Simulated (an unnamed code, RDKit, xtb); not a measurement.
# C4H8BNO: ranking a sample of isomers

Which of a sample of isomers of C4H8BNO is the most stable in the gas at 298.15 K, and what are its properties? The sample is small against all isomers, and the most stable one of this formula need not be in it.

Plan: many cheap relaxations first (GFN2-xTB), then density-functional screening, relaxation at B3LYP/def2-SVP, vibrations (at GFN2-xTB) and a final energy. The numbers are computed, not measured.

**1. Drawing up candidates**

Isomers were taken from a list of plausible structures; this is a sample, not all of them. That gives 14 candidates.

```
label               SMILES     spin
 c005          C=C/C=C/OBN  singlet
 c163    [BH3-][N+]#CCCC=O  singlet
 c361        CB(C)/N=C/C=O  singlet
 c418         CC1=CB(N)OC1  singlet
 c438         C=C1COB(N)C1  singlet
 c466  C=C[B@H-](O)[N+]#CC  singlet
 c629  [BH3-][N+]#CCC(C)=O  singlet
 c701          C=NB(C)CC=O  singlet
 c706    CC#[N+][BH2-]CC=O  singlet
 c756           NB1CC=COC1  singlet
 c821          C=C/C=C\OBN  singlet
 c844  [BH3-][NH2+]CC#CC=O  singlet
 c899    C=CO[BH2-][N+]#CC  singlet
 c931           CCOB(C)C#N  singlet
```

Candidates are built by distance geometry, with a force field where one applies, in up to four conformers (letters a to d).

**Question.** With final energies at CCSD(T)/def2-SVP + MP2/def2-TZVPP - MP2/def2-SVP, which structure will this search put lowest in free energy, and by what margin?

| quantity | value |
| --- | --- |
| lowest structure found | CC1=CB(N)OC1, singlet |
| next finalist | C=C1COB(N)C1, singlet, 7.0 kcal/mol higher in G |
| share at equilibrium, among the finalists | 100.0 % |

The search ends on `CC1=CB(N)OC1`. The margin of 7.0 kcal/mol over the next finalist is beyond the usual error of the last level; it says nothing of structures that weren't ranked. GFN2-xTB, HF/STO-3G, r2SCAN-D4/def2-SVP, B3LYP/def2-SVP, HF/def2-SVP and MP2/def2-SVP already put its bonding pattern lowest among the structures in one piece. 2 minima inside the window were never screened. The search is not exhaustive (a finite list of starts, one conformer a finalist), so a lower isomer can't be ruled out. Only 14 drawn patterns were tried, so whole families of isomers are missing, and the result ranks this sample alone. The lowest isomer need not be the one that is made and kept in a bottle, which depends on barriers.

One program was a development build of the unnamed code.
